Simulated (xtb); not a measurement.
# GFN2-xTB run of C2H7BClFSi (SMILES CB(Cl)C(F)[SiH3])

Aim: a geometry optimisation of C2H7BClFSi. 

Program for the calculation: xtb 6.7.1 later snapshot.

3 further runs of the same task are left out: 3 set aside as unsound or not needed.

## 1. Starting point

C2H7BClFSi has 13 atoms, charge 0, and is taken as a singlet. As SMILES, `CB(Cl)C(F)[SiH3]`. Geometry: a rough force-field guess. This is one conformer, not always the lowest. The run starts from this shape.

Bond lengths: C1–B2 1.552 Å, B2–Cl3 1.816 Å, B2–C4 1.612 Å, C4–F5 1.446 Å, C4–Si6 1.839 Å, C1–H7 1.097 Å, C1–H8 1.170 Å, C1–H9 1.119 Å, C4–H10 1.057 Å, Si6–H11 1.490 Å, Si6–H12 1.453 Å, Si6–H13 1.419 Å. Some angles: C1–B2–Cl3 117.5°, C1–B2–C4 125.1°, Cl3–B2–C4 117.3°, B2–C4–F5 106.8°, B2–C4–Si6 110.6°, F5–C4–Si6 106.4°, B2–C1–H7 110.5°, B2–C1–H8 106.6°, B2–C1–H9 114.2°, B2–C4–H10 110.1°.

## 2. A structure relaxation at GFN2-xTB

File coord:

```
$coord
     -2.447195331390      0.172343022566      3.021294128052  c
      0.178957064002      0.388905636448      1.735524472856  b
      2.937579260731     -0.395330705272      3.620904227395  cl
      0.660081335332      1.329611301287     -1.121930400190  c
     -1.769917488324      2.073974421777     -2.128209561554  f
      1.776153584536     -1.300320546355     -3.101229543123  si
     -3.686666696532     -1.085269713373      1.935835442067  h
     -3.351429282024      2.189814633216      2.955153713690  h
     -2.369716560281     -0.361693580253      5.065032931834  h
      1.868750164642      2.919437889934     -1.125898825052  h
     -0.008503767561     -3.473883534900     -2.976318646286  h
      2.087202504649     -0.443896666675     -5.690721251698  h
      4.163444597775     -2.079643600151     -2.161279768734  h
$end
```

Launch:

```
$ xtb coord --gfn 2 --opt tight > out.txt 2> xtb.err
```

What it wrote:

```text
* xtb version 6.7.1
[...]
          :  # basis functions                  43          :
[...]
          :  # electrons                        36          :
[...]
          :  Hamiltonian                  GFN2-xTB          :
[...]
          :  net charge                          0          :
          :  unpaired electrons                  0          :
[...]
   *** convergence criteria satisfied after 14 iterations ***
[...]
   *** GEOMETRY OPTIMIZATION CONVERGED AFTER 13 ITERATIONS ***
[...]
   *** convergence criteria satisfied after 3 iterations ***
[...]
         ::                     SUMMARY                     ::
         :::::::::::::::::::::::::::::::::::::::::::::::::::::
         :: total energy             -20.120277852207 Eh    ::
         :: gradient norm              0.000121831810 Eh/a0 ::
         :: HOMO-LUMO gap              4.064511350667 eV    ::
         ::.................................................::
         :: SCC energy               -20.263687931448 Eh    ::
         :: -> isotropic ES            0.056485070423 Eh    ::
         :: -> anisotropic ES          0.001779167151 Eh    ::
         :: -> anisotropic XC         -0.002210079180 Eh    ::
         :: -> dispersion             -0.008699021663 Eh    ::
         :: repulsion energy           0.143410079241 Eh    ::
         :: add. restraining           0.000000000000 Eh    ::
         :: total charge               0.000000000000 e     ::
         :::::::::::::::::::::::::::::::::::::::::::::::::::::
[...]
        18        2.0000           -0.3969006             -10.8002 (HOMO)
        19                         -0.2475326              -6.7357 (LUMO)
[...]
     #   Z          covCN         q      C6AA      α(0)
     1   6          3.679    -0.194    24.574     7.101
     2   5          2.637     0.320    17.025     6.964
     3  17          0.843    -0.258   107.272    15.845
     4   6          3.487    -0.049    23.350     7.204
     5   9          0.795    -0.287    12.174     4.122
     6  14          3.651     0.470    98.266    19.005
     7   1          0.925     0.061     2.192     2.315
     8   1          0.925     0.067     2.120     2.277
     9   1          0.925     0.048     2.347     2.396
    10   1          0.924     0.037     2.494     2.469
    11   1          0.918    -0.074     4.720     3.398
    12   1          0.919    -0.063     4.432     3.293
    13   1          0.919    -0.077     4.810     3.430
[...]
     #   Z sym  total        # sym  WBO       # sym  WBO       # sym  WBO
 ---------------------------------------------------------------------------
     1   6      3.985 --     2      1.054     9      0.985     7      0.956
                             8      0.955
     2   5      3.348 --     3      1.089     4      1.068     1      1.054
     3  17      1.174 --     2      1.089
     4   6      3.836 --     2      1.068    10      0.960     5      0.920
                             6      0.772
     5   9      0.980 --     4      0.920
     6  14      3.544 --    11      0.900    13      0.897    12      0.897
                             4      0.772
     7   1      0.996 --     1      0.956
     8   1      0.995 --     1      0.955
     9   1      0.998 --     1      0.985
    10   1      0.999 --     4      0.960
[...]
molecular dipole:
                 x           y           z       tot (Debye)
 q only:        0.115      -0.640      -0.466
   full:        0.119      -0.398      -0.222       1.197
molecular quadrupole (traceless):
[...]
          | TOTAL ENERGY              -20.120277852207 Eh   |
          | GRADIENT NORM               0.000121831810 Eh/α |
          | HOMO-LUMO GAP               4.064511350667 eV   |
           -------------------------------------------------
[...]
```

Standard error:

```text
normal termination of xtb
```

Wall time 0.18 s (1 thread of Arm Neoverse N1, shared host).

The path in brief:

| step | energy from the first frame kept (eV) |
| --- | --- |
| 0 | 0.0000 |
| 1 | -0.3483 |
| 2 | -0.4267 |
| 3 | -0.4393 |
| 4 | -0.4425 |
| 5 | -0.4433 |
| 6 | -0.4441 |
| 7 | -0.4446 |
| 8 | -0.4453 |
| 9 | -0.4456 |
| 10 | -0.4458 |
| 11 | -0.4458 |
| 12 | -0.4459 |

After the run. Bond lengths: C1–B2 1.575 Å, B2–Cl3 1.715 Å, B2–C4 1.565 Å, C4–F5 1.401 Å, C4–Si6 1.940 Å, C1–H7 1.090 Å, C1–H8 1.090 Å, C1–H9 1.087 Å, C4–H10 1.095 Å, Si6–H11 1.463 Å, Si6–H12 1.461 Å, Si6–H13 1.461 Å. Some angles: C1–B2–Cl3 121.3°, C1–B2–C4 122.0°, Cl3–B2–C4 116.6°, B2–C4–F5 113.2°, B2–C4–Si6 111.9°, F5–C4–Si6 105.6°, B2–C1–H7 110.4°, B2–C1–H8 110.5°, B2–C1–H9 114.0°, B2–C4–H10 113.4°.

## 3. Results

Level: GFN2-xTB.

| quantity | value |
| --- | --- |
| total energy at the end | -20.12028 Eh |
| dipole moment | 1.20 D |
| HOMO energy | -10.80 eV |
| LUMO energy | -6.74 eV |
| HOMO–LUMO gap | 4.06 eV |
| dispersion energy | -22.84 kJ/mol |
| mean polarisability (D4 model) | 79.8 bohr³ |

In words: At the final geometry: Bond lengths: C1–B2 1.575 Å, B2–Cl3 1.715 Å, B2–C4 1.565 Å, C4–F5 1.401 Å, C4–Si6 1.940 Å, C1–H7 1.090 Å, C1–H8 1.090 Å, C1–H9 1.087 Å, C4–H10 1.095 Å, Si6–H11 1.463 Å, Si6–H12 1.461 Å, Si6–H13 1.461 Å. Some angles: C1–B2–Cl3 121.3°, C1–B2–C4 122.0°, Cl3–B2–C4 116.6°, B2–C4–F5 113.2°, B2–C4–Si6 111.9°, F5–C4–Si6 105.6°, B2–C1–H7 110.4°, B2–C1–H8 110.5°, B2–C1–H9 114.0°, B2–C4–H10 113.4°. The optimisation took 13 steps and changed the energy by -0.446 eV.
